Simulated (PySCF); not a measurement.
# C5H11FOSi: runs on many settings

Which settings matter for C5H11FOSi (`C=C(CCF)[SiH2]OC`), and how do bad ones show?

The runs use PySCF 2.14.0, with density-fitted response routines of our own; the level of theory stands in each step. All values are computed, except where a source is named. Atoms count from 0, in the outputs and in this text.

## 1. The starting structure

19 atoms, charge 0, multiplicity 1; geometry from: GFN2-xTB.

Bonds of the start (Å): C0–C1 1.33, C1–C2 1.51, C2–C3 1.52, C3–F4 1.38, C1–Si5 1.90, Si5–O6 1.62, O6–C7 1.40, C0–H8 1.08, C0–H9 1.08, C2–H10 1.09, C2–H11 1.09, C3–H12 1.09, C3–H13 1.10, Si5–H14 1.47, Si5–H15 1.46, C7–H16 1.09, C7–H17 1.09, C7–H18 1.09.

## 2. TDDFT and polarisability: KT3/6-31++G**

Job settings and geometry (Å):

```
{"job": {"kind": "uv", "xc": "KT3", "basis": "6-31++G**", "nstates": 6, "ntriplets": 2, "tda": false, "scf": {"damp": 0.1}}, "charge": 0, "multiplicity": 1}
C     -0.335633    -1.295709    -1.646209
C     -0.437079    -0.987683    -0.360116
C     -1.754613    -0.516574     0.197819
C     -1.679100     0.928134     0.679060
F     -1.381837     1.769340    -0.370291
Si     1.060381    -1.049980     0.808268
O      1.686187     0.422286     1.089516
C      2.109449     1.387179     0.169176
H     -1.172172    -1.229954    -2.326859
H      0.593404    -1.629915    -2.077909
H     -2.536074    -0.594853    -0.562511
H     -2.034955    -1.133377     1.054305
H     -0.888511     1.064647     1.421845
H     -2.639656     1.266752     1.081699
H      2.042369    -1.951175     0.197964
H      0.684798    -1.386624     2.175893
H      2.979692     1.034104    -0.388320
H      1.312855     1.628408    -0.537889
H      2.380692     2.284245     0.726984
```

Method: TDDFT KT3/6-31++G**, vertical, gas phase, core orbitals frozen in the response.

Run with:

```
$ OMP_NUM_THREADS=1 python probes_run.py task.json out
```

The driver reads the jobs from task.json and runs them one after another.

Log:

```text
damping 0.10 in the first 6 cycles
final grid: 149872 points
cycle   1  E = -669.1826069980  dE =  7.230e-01  |g| = 9.553e-01  |ddm| = 6.202e+00
cycle   2  E = -668.7660426236  dE =  4.166e-01  |g| = 1.712e+00  |ddm| = 2.683e+01
cycle   3  E = -668.1668353080  dE =  5.992e-01  |g| = 2.445e+00  |ddm| = 2.879e+01
cycle   4  E = -660.0965204356  dE =  8.070e+00  |g| = 4.592e+00  |ddm| = 5.694e+01
cycle   5  E = -597.3134423526  dE =  6.278e+01  |g| = 1.455e+01  |ddm| = 1.499e+02
cycle   6  E = -496.5054745747  dE =  1.008e+02  |g| = 1.860e+01  |ddm| = 1.540e+02
cycle   7  E = -379.5571834854  dE =  1.169e+02  |g| = 1.721e+01  |ddm| = 1.594e+02
cycle   8  E = -617.3959211421  dE = -2.378e+02  |g| = 7.293e+00  |ddm| = 1.614e+02
cycle   9  E = -437.0076989604  dE =  1.804e+02  |g| = 1.977e+01  |ddm| = 2.713e+02
cycle  10  E = -454.0303881276  dE = -1.702e+01  |g| = 1.963e+01  |ddm| = 1.172e+02
cycle  11  E = -451.8498759839  dE =  2.181e+00  |g| = 1.972e+01  |ddm| = 1.356e+01
cycle  12  E = -473.6001156447  dE = -2.175e+01  |g| = 1.912e+01  |ddm| = 3.977e+01
cycle  13  E = -473.6666130227  dE = -6.650e-02  |g| = 1.911e+01  |ddm| = 4.964e+00
cycle  14  E = -474.8152970531  dE = -1.149e+00  |g| = 1.909e+01  |ddm| = 1.220e+01
cycle  15  E = -551.8662428759  dE = -7.705e+01  |g| = 1.445e+01  |ddm| = 3.960e+02
cycle  16  E = -539.4577937439  dE =  1.241e+01  |g| = 1.654e+01  |ddm| = 2.560e+02
cycle  17  E = -494.9261463337  dE =  4.453e+01  |g| = 1.359e+01  |ddm| = 3.910e+02
cycle  18  E = -563.0766368917  dE = -6.815e+01  |g| = 1.183e+01  |ddm| = 2.105e+03
cycle  19  E = -611.8345622589  dE = -4.876e+01  |g| = 1.024e+01  |ddm| = 2.074e+03
cycle  20  E = -657.4285027592  dE = -4.559e+01  |g| = 5.632e+00  |ddm| = 1.020e+02
cycle  21  E = -650.9210725253  dE =  6.507e+00  |g| = 6.949e+00  |ddm| = 6.866e+01
cycle  22  E = -669.0705127022  dE = -1.815e+01  |g| = 1.080e+00  |ddm| = 6.336e+01
cycle  23  E = -669.1491802809  dE = -7.867e-02  |g| = 1.042e+00  |ddm| = 1.412e+01
cycle  24  E = -669.3302740326  dE = -1.811e-01  |g| = 4.638e-01  |ddm| = 1.119e+01
cycle  25  E = -669.3698000112  dE = -3.953e-02  |g| = 1.547e-01  |ddm| = 2.856e+00
cycle  26  E = -669.3738074651  dE = -4.007e-03  |g| = 9.412e-02  |ddm| = 8.016e-01
cycle  27  E = -669.3760374071  dE = -2.230e-03  |g| = 2.303e-02  |ddm| = 2.915e-01
cycle  28  E = -669.3761700751  dE = -1.327e-04  |g| = 6.750e-03  |ddm| = 1.416e-01
cycle  29  E = -669.3761792940  dE = -9.219e-06  |g| = 3.268e-03  |ddm| = 5.451e-02
cycle  30  E = -669.3761817999  dE = -2.506e-06  |g| = 5.012e-04  |ddm| = 2.060e-02
cycle  31  E = -669.3761818552  dE = -5.526e-08  |g| = 1.858e-04  |ddm| = 2.854e-03
cycle  32  E = -669.3761818649  dE = -9.700e-09  |g| = 3.985e-05  |ddm| = 1.592e-03
cycle  33  E = -669.3761818649  dE = -3.183e-12  |g| = 4.113e-05  |ddm| = 7.127e-04
cycle  34  E = -669.3761818653  dE = -3.624e-10  |g| = 3.821e-06  |ddm| = 4.061e-04
converged SCF energy = -669.3761818653

Static polarisability (au): isotropic 89.687, principal 80.072 92.129 96.860

Singlet excitations
state   eV       nm        f      main configurations
  1   5.1331    241.5   0.00180   H->L 0.90, H-1->L 0.09
  2   5.7004    217.5   0.00993   H-2->L 0.89
  3   5.9330    209.0   0.03813   H->L+1 0.67, H-1->L 0.14, H-1->L+1 0.11
  4   5.9784    207.4   0.04549   H-1->L+1 0.45, H->L+1 0.31, H-1->L 0.16
  5   6.1451    201.8   0.06343   H-1->L+1 0.42, H-1->L 0.29
  6   6.1795    200.6   0.00069   H->L+2 0.99

Triplet excitations (Tamm-Dancoff, eV): 4.2154 4.9385
```

Run time: 1.8 min. Hardware: 1 thread of Arm Neoverse V2, shared host; peak memory 0.79 GiB.

The orbitals next to the gap, with their largest atomic shares:

```csv
orbital,eV,atoms
HOMO−3,-8.00,"O6 18 %, F4 11 %, Si5 11 %"
HOMO−2,-7.16,"O6 46 %, Si5 10 %, C7 8 %"
HOMO−1,-6.65,"C0 40 %, C1 33 %, O6 6 %"
HOMO,-6.57,"O6 48 %, C1 12 %, Si5 6 %"
LUMO,-1.51,"C0 38 %, C1 24 %, Si5 20 %"
LUMO+1,-0.63,"H11 11 %, H10 8 %, H8 8 %"
LUMO+2,-0.40,"Si5 18 %, H16 16 %, H18 11 %"
```

With each of the 6 states as a Gaussian band of 0.4 eV half-width at 1/e, the curve within the window shown has maxima at 205 nm (ε 5,900) L/(mol cm). Beyond the last state computed it falls off for lack of states. The curve at chosen wavelengths:

```csv
nm,ε (L/mol/cm)
191,1924
194,2984
198,4462
201,5335
204,5805
207,5798
211,5141
214,4338
217,3447
221,2338
224,1660
227,1139
230,764
234,443
237,298
240,207
243,149
247,101
250,78
253,61
257,43
260,33
263,25
266,18
270,11
273,8
```

Leading natural transition orbitals of singlet state 5: the hole lies on C0, C1 about 32 % each; the particle on H15 14 %; H11, H14 about 10 % each; Si5 10 %.

Leading natural transition orbitals of singlet state 1: the hole lies on O6 51 %; H14 10 %; C1 8 %; the particle on C0, C1 about 24 % each; Si5 9 %; H8, H9 about 8 % each.

Ground-state properties from the same run:

```csv
property,computed
dipole moment (D),0.95
polarisability (Å³),13.29
HOMO–LUMO gap (eV),5.06
−ε(HOMO) (eV),6.57
```

The fields below are evaluated on a grid from the run's orbitals.

Frontier orbitals at KT3/6-31++G**, with the share of their density that lies nearest to each atom:

```csv
orbital,energy (eV),lies on
HOMO,-6.57,"O6 47 %; C1 12 %; H14, H16, H17 about 6 % each"
LUMO,-1.51,"C0, C1 about 24 % each; Si5 9 %; H8, H9 about 8 % each"
```

ELF in a plane through or near 5 of the atoms.

Ten even steps from '0' (0.00) to '9' (1.00):
```
0000000000000000000000000000
0000000000000000000000000000
0000000000000000000000000000
0000000000000000000000000000
0000002200000000001441000000
0000489961000001212663000000
0001799982000024532441000000
0000589985510136752100000000
0000126418950002221011000000
0002799957720000014899730000
0005999974200243215999840000
0003999940001578510378510000
0000245300001476552000000000
0000000000005883388500000000
0000000000039998577510000000
0000000000049998422100000000
0000000000016884100000000000
0000000000000000000000000000
0000000000000000000000000000
0000000000000000000000000000
```
The map spans 11.4 Å across and 10.4 Å up, centred on the molecule. Atoms in the plane (x, y in Å): C0 (0.8, -1.9), C7 (-2.4, 0.6), H9 (0.0, -2.6), H16 (-3.1, -0.2), H18 (-2.9, 1.6).

On the surface of density 0.002 e/bohr³ the electrostatic potential runs from -1.13 V near O6 to 0.93 V near H11.

## 3. J couplings: wB97X-D/def2-SVPD

Same as in step 2 but for these lines:

```diff
@@ -1,2 +1,2 @@
-{"job": {"kind": "uv", "xc": "KT3", "basis": "6-31++G**", "nstates": 6, "ntriplets": 2, "tda": false, "scf": {"damp": 0.1}}, "charge": 0, "multiplicity": 1}
+{"job": {"kind": "j", "xc": "wB97X-D", "basis": "def2-SVPD", "scf": {"conv": 1e-07, "damp": 0.3}}, "charge": 0, "multiplicity": 1}
 C     -0.335633    -1.295709    -1.646209
```

Level: wB97X-D/def2-SVPD indirect spin-spin coupling, non-relativistic, gas phase.

Log:

```text
damping 0.30 in the first 6 cycles
final grid: 149872 points
cycle   1  E = -661.1206249739  dE =  9.615e-01  |g| = 7.845e-01  |ddm| = 6.408e+00
cycle   2  E = -661.2057048802  dE = -8.508e-02  |g| = 4.566e-01  |ddm| = 1.560e+00
cycle   3  E = -661.2307983688  dE = -2.509e-02  |g| = 2.592e-01  |ddm| = 7.326e-01
cycle   4  E = -661.2389063360  dE = -8.108e-03  |g| = 1.487e-01  |ddm| = 4.427e-01
cycle   5  E = -661.2415020368  dE = -2.596e-03  |g| = 8.463e-02  |ddm| = 2.432e-01
cycle   6  E = -661.2408316249  dE =  6.704e-04  |g| = 1.055e-01  |ddm| = 2.038e-01
cycle   7  E = -661.2398040217  dE =  1.028e-03  |g| = 1.309e-01  |ddm| = 2.468e-01
cycle   8  E = -661.2427512517  dE = -2.947e-03  |g| = 1.555e-03  |ddm| = 1.354e-01
cycle   9  E = -661.2427516397  dE = -3.880e-07  |g| = 5.845e-04  |ddm| = 2.425e-03
cycle  10  E = -661.2427517151  dE = -7.531e-08  |g| = 5.698e-05  |ddm| = 1.611e-03
converged SCF energy = -661.2427517151

Indirect spin-spin couplings (Hz)
  i      j    bonds     total        FC       PSO       DSO        SD
  0 C    1 C    1    159.693   168.529    -9.045     0.209         -
  0 C    2 C    2     -3.090    -2.772    -0.313    -0.004         -
  0 C    3 C    3      7.744     7.693     0.086    -0.035         -
  0 C    4 F    4      0.365     0.538    -0.177     0.029    -0.025
  0 C    5 Si   2     -4.099    -3.824    -0.121     0.003    -0.156
  0 C    6 O    3     -1.231    -1.253    -0.002     0.024         -
  0 C    8 H    1    188.689   188.080    -0.121     0.730         -
  0 C    9 H    1    185.287   184.553     0.006     0.728         -
  0 C   10 H    3      8.191     8.459    -0.409     0.140         -
  0 C   11 H    3      8.971     9.187     0.136    -0.352         -
  0 C   12 H    4     -0.346    -0.287     0.184    -0.242         -
  0 C   13 H    4      0.490     0.566     0.253    -0.330         -
  0 C   14 H    3      1.059     1.131    -0.146     0.074         -
  0 C   15 H    3      5.228     5.467     0.152    -0.391         -
  0 C   17 H    5      0.291     0.183    -0.097     0.206         -
  1 C    2 C    1     81.305    82.067    -1.047     0.285         -
  1 C    3 C    2     -8.258    -8.188    -0.148     0.078         -
  1 C    4 F    3      6.270     6.736    -0.610     0.180    -0.036
  1 C    5 Si   1    -71.994   -72.292     1.376    -0.147    -0.931
  1 C    6 O    2     -2.001    -2.058     0.061    -0.004         -
  1 C    7 C    3      0.556     0.552    -0.014     0.018         -
  1 C    8 H    2     -7.414    -5.528    -1.521    -0.365         -
  1 C    9 H    2     -3.293    -1.487    -1.479    -0.327         -
  1 C   10 H    2     -6.197    -5.963    -0.260     0.027         -
  1 C   11 H    2    -11.070   -11.041    -0.116     0.087         -
  1 C   12 H    3      4.326     4.228    -0.156     0.254         -
  1 C   13 H    3      9.773     9.872     0.233    -0.333         -
  1 C   14 H    2     11.745    12.040    -0.271    -0.024         -
  1 C   15 H    2      8.008     8.272    -0.186    -0.079         -
  1 C   17 H    4      0.479     0.267    -0.159     0.372         -
  2 C    3 C    1     77.225    77.718    -0.761     0.268         -
  2 C    4 F    2     42.270    41.093     0.037     0.041     1.099
  2 C    5 Si   2     -5.567    -5.680     0.068    -0.022     0.067
  2 C    6 O    3      0.027     0.002     0.021     0.004         -
  2 C    8 H    3     11.235    11.316    -0.195     0.114         -
  2 C    9 H    3     14.235    14.423     0.229    -0.417         -
  2 C   10 H    1    153.532   151.878     0.612     1.041         -
  2 C   11 H    1    148.295   146.505     0.772     1.018         -
  2 C   12 H    2     -3.611    -3.524    -0.091     0.004         -
  2 C   13 H    2     -2.371    -2.237    -0.063    -0.071         -
  2 C   14 H    3      3.811     4.032     0.095    -0.316         -
  2 C   15 H    3      0.403     0.373    -0.077     0.107         -
  3 C    4 F    1   -258.771  -301.990    25.662     0.842    16.714
  3 C    5 Si   3     -1.655    -1.671     0.021    -0.026     0.022
  3 C    6 O    4     -0.748    -0.749     0.029    -0.028         -
  3 C    8 H    4     -2.127    -2.105     0.086    -0.108         -
  3 C    9 H    4     -2.230    -2.152     0.199    -0.276         -
  3 C   10 H    2     -9.267    -9.151    -0.142     0.025         -
  3 C   11 H    2     -3.752    -3.878     0.056     0.070         -
  3 C   12 H    1    178.644   177.883    -0.411     1.172         -
  3 C   13 H    1    178.404   177.654    -0.312     1.062         -
  3 C   14 H    4     -0.262    -0.056     0.091    -0.297         -
  3 C   15 H    4      0.229     0.202    -0.083     0.110         -
  4 F    5 Si   4      0.385     0.404    -0.098     0.037     0.042
  4 F    7 C    6      5.433     5.482    -0.270     0.138     0.082
  4 F   10 H    3     14.842    13.658     1.505     0.059    -0.380
  4 F   11 H    3     51.020    52.904     0.105    -1.837    -0.153
  4 F   12 H    2     56.810    51.584     8.683    -0.642    -2.815
  4 F   13 H    2     58.001    52.968     8.746    -0.944    -2.769
  4 F   14 H    5     -0.553    -0.044     0.470    -0.929    -0.050
  4 F   16 H    7      1.102     1.204     0.298    -0.455     0.056
  4 F   17 H    7      3.169     2.894    -2.043     1.918     0.400
  4 F   18 H    7     -0.413    -0.374    -0.129     0.061     0.029
  5 Si   6 O    1     -7.127    -2.378    -5.014     0.064     0.201
  5 Si   7 C    2      2.072     1.809     0.250     0.052    -0.039
  5 Si   8 H    3    -12.759   -12.814    -0.225     0.259     0.021
  5 Si   9 H    3     -7.121    -7.133     0.060    -0.089     0.041
  5 Si  10 H    3     -7.678    -7.614    -0.229     0.231    -0.066
  5 Si  11 H    3     -2.342    -2.382     0.086    -0.086     0.040
  5 Si  13 H    4      0.211     0.145    -0.131     0.176     0.020
  5 Si  14 H    1   -158.191  -158.850     1.220    -0.393    -0.168
  5 Si  15 H    1   -165.591  -166.145     1.157    -0.404    -0.199
  5 Si  16 H    3     -0.667    -0.787     0.038     0.097    -0.015
  5 Si  17 H    3     -1.272    -1.359     0.043     0.042     0.002
  5 Si  18 H    3     -9.385    -9.347    -0.307     0.382    -0.112
  6 O    7 C    1     11.918    13.535    -1.478    -0.138         -
  6 O    8 H    4      0.255     0.185    -0.079     0.149         -
  6 O    9 H    4      0.368     0.305     0.002     0.061         -
  6 O   10 H    4     -0.301    -0.373    -0.079     0.151         -
  6 O   11 H    4      0.225     0.169    -0.012     0.068         -
  6 O   12 H    5     -0.513    -0.465     0.275    -0.323         -
  6 O   13 H    5     -0.179    -0.196    -0.070     0.087         -
  6 O   14 H    2     -5.864    -6.083     0.056     0.164         -
  6 O   15 H    2    -19.014   -18.993    -0.019    -0.002         -
  6 O   16 H    2     -2.173    -1.486    -0.763     0.076         -
  6 O   17 H    2     -1.618    -0.935    -0.731     0.048         -
  6 O   18 H    2     -8.259    -7.527    -0.773     0.041         -
  7 C   14 H    3      0.076     0.160     0.072    -0.156         -
  7 C   15 H    3      7.019     7.311     0.211    -0.503         -
  7 C   16 H    1    164.655   163.608     0.214     0.833         -
  7 C   17 H    1    169.133   168.139     0.101     0.893         -
  7 C   18 H    1    172.469   171.517     0.150     0.802         -
  8 H    9 H    2     -3.006    -2.382     2.484    -3.108         -
  8 H   10 H    4      0.246    -0.354    -1.476     2.075         -
  8 H   11 H    4     -2.246    -1.957     0.812    -1.100         -
  8 H   12 H    5     -0.255     0.048     0.854    -1.158         -
  8 H   13 H    5     -0.214    -0.011     0.645    -0.847         -
  8 H   14 H    4     -0.501    -0.144     0.748    -1.105         -
  8 H   15 H    4      1.237     1.897     0.779    -1.438         -
  8 H   16 H    6     -0.184    -0.004     0.410    -0.591         -
  8 H   18 H    6     -0.241     0.027     0.668    -0.936         -
  9 H   10 H    4     -0.509    -0.018     0.990    -1.482         -
  9 H   11 H    4     -2.243    -1.749     1.119    -1.614         -
  9 H   12 H    5     -0.296     0.041     0.687    -1.025         -
  9 H   13 H    5     -0.168     0.235     1.024    -1.427         -
  9 H   14 H    4      0.709     0.010    -0.876     1.576         -
  9 H   15 H    4     -0.250     0.706     0.503    -1.459         -
  9 H   16 H    6      0.159    -0.007    -0.400     0.566         -
  9 H   17 H    6      0.260     0.069    -0.421     0.612         -
  9 H   18 H    6     -0.201     0.036     0.572    -0.810         -
 10 H   11 H    2    -12.264   -12.015     1.631    -1.880         -
 10 H   12 H    3      8.378     9.139     1.767    -2.528         -
 10 H   13 H    3      3.094     3.061     0.147    -0.114         -
 10 H   14 H    4      1.086     1.658     0.715    -1.287         -
 10 H   15 H    4     -0.479    -0.133     0.747    -1.093         -
 10 H   16 H    6     -0.288    -0.006     0.659    -0.942         -
 10 H   18 H    6     -0.281    -0.003     0.725    -1.003         -
 11 H   12 H    3      1.422     1.256     0.152     0.014         -
 11 H   13 H    3      1.605     1.514     0.186    -0.096         -
 11 H   14 H    4     -0.399     0.317     0.345    -1.061         -
 11 H   15 H    4      0.626     0.048    -0.785     1.363         -
 11 H   16 H    6     -0.382    -0.002     0.710    -1.089         -
 11 H   17 H    6     -0.222     0.007     0.492    -0.720         -
 11 H   18 H    6     -0.256     0.021     0.634    -0.910         -
 12 H   13 H    2    -10.209    -9.762     1.440    -1.886         -
 12 H   14 H    5     -1.041    -0.009     0.275    -1.306         -
 12 H   15 H    5      0.597     0.082    -0.975     1.490         -
 12 H   16 H    7     -0.212    -0.003     0.551    -0.760         -
 12 H   17 H    7      0.458     0.028    -1.032     1.462         -
 12 H   18 H    7      0.199     0.008    -0.448     0.639         -
 13 H   14 H    5     -0.712    -0.053     0.735    -1.395         -
 13 H   16 H    7     -0.317     0.010     0.859    -1.186         -
 13 H   17 H    7     -0.201    -0.006     0.564    -0.759         -
 13 H   18 H    7     -0.185    -0.010     0.512    -0.688         -
 14 H   15 H    2      9.658    11.514     0.349    -2.205         -
 14 H   16 H    4      0.576     0.327    -0.357     0.606         -
 14 H   17 H    4     -0.185     0.247     0.360    -0.792         -
 14 H   18 H    4     -0.636    -0.096     0.940    -1.480         -
 15 H   16 H    4     -1.314    -0.416     0.847    -1.745         -
 15 H   17 H    4     -1.235    -0.369     0.731    -1.597         -
 15 H   18 H    4     -0.619    -0.128     0.824    -1.315         -
 16 H   17 H    2     -9.990    -9.613     1.750    -2.127         -
 16 H   18 H    2    -11.289   -10.780     1.934    -2.443         -
 17 H   18 H    2    -11.267   -10.808     1.778    -2.237         -
```

Wall time 1.9 min (1 thread of Arm Neoverse V2, shared host); peak memory 1.2 GiB.

The basis is not made for couplings: without tight functions at the nuclei these values are rough.

Beyond four bonds or across contacts, the largest of 1 Hz or more: F4–C7 5.4 Hz, F4–H17 3.2 Hz, F4–H16 1.1 Hz, H12–H14 -1.0 Hz.

A choice of the couplings up to four bonds, sorted by the number of bonds, with means over like pairs; isotopes 13C, 19F, 1H, 17O, 29Si:

```csv
pair,bonds,J (Hz),Fermi contact (Hz),dihedral (°)
C3–F4,1,-258.8,-302.0,–
C0–H8,1,188.7,188.1,–
C0–H9,1,185.3,184.6,–
C3–H12,1,178.5,177.8,–
C7–H16,1,168.8,167.8,–
Si5–H14,1,-161.9,-162.5,–
C0–C1,1,159.7,168.5,–
C2–H10,1,150.9,149.2,–
C1–C2,1,81.3,82.1,–
F4–H12,2,57.4,52.3,–
C2–F4,2,42.3,41.1,–
O6–H14,2,-12.4,-12.5,–
H10–H11,2,-12.3,-12.0,–
H16–H17,2,-10.8,-10.4,–
H12–H13,2,-10.2,-9.8,–
C1–H14,2,9.9,10.2,–
H14–H15,2,9.7,11.5,–
C1–H10,2,-8.6,-8.5,–
F4–H10,3,32.9,33.3,–
C2–H9,3,14.2,14.4,180
Si5–H8,3,-12.8,-12.8,-178
C2–H8,3,11.2,11.3,0
C0–H10,3,8.6,8.8,–
C0–C3,3,7.7,7.7,-115
Si5–H9,3,-7.1,-7.1,2
C1–H12,3,7.0,7.0,–
C1–F4,3,6.3,6.7,62
C3–H9,4,-2.2,-2.2,–
C3–H8,4,-2.1,-2.1,–
H9–H10,4,-1.4,-0.9,–
H8–H10,4,-1.0,-1.2,–
```

Means hide unlike values in this fixed geometry: O6–H14 from -19.0 to -5.9 Hz; C1–H10 from -11.1 to -6.2 Hz; F4–H10 from 14.8 to 51.0 Hz. They hold only if the pairs exchange fast.

The spin-dipole term was solved for some atoms only; pairs without it lack that part.

The response was solved for the nuclei of C, F, H, Si alone, so couplings that need other nuclei can be missing.

Quadrupole couplings from the field gradients of the same density:

```csv
atom,isotope,eQq/h (MHz),η
O6,17O,-9.285,0.35
```

[end of part 1 of 2]
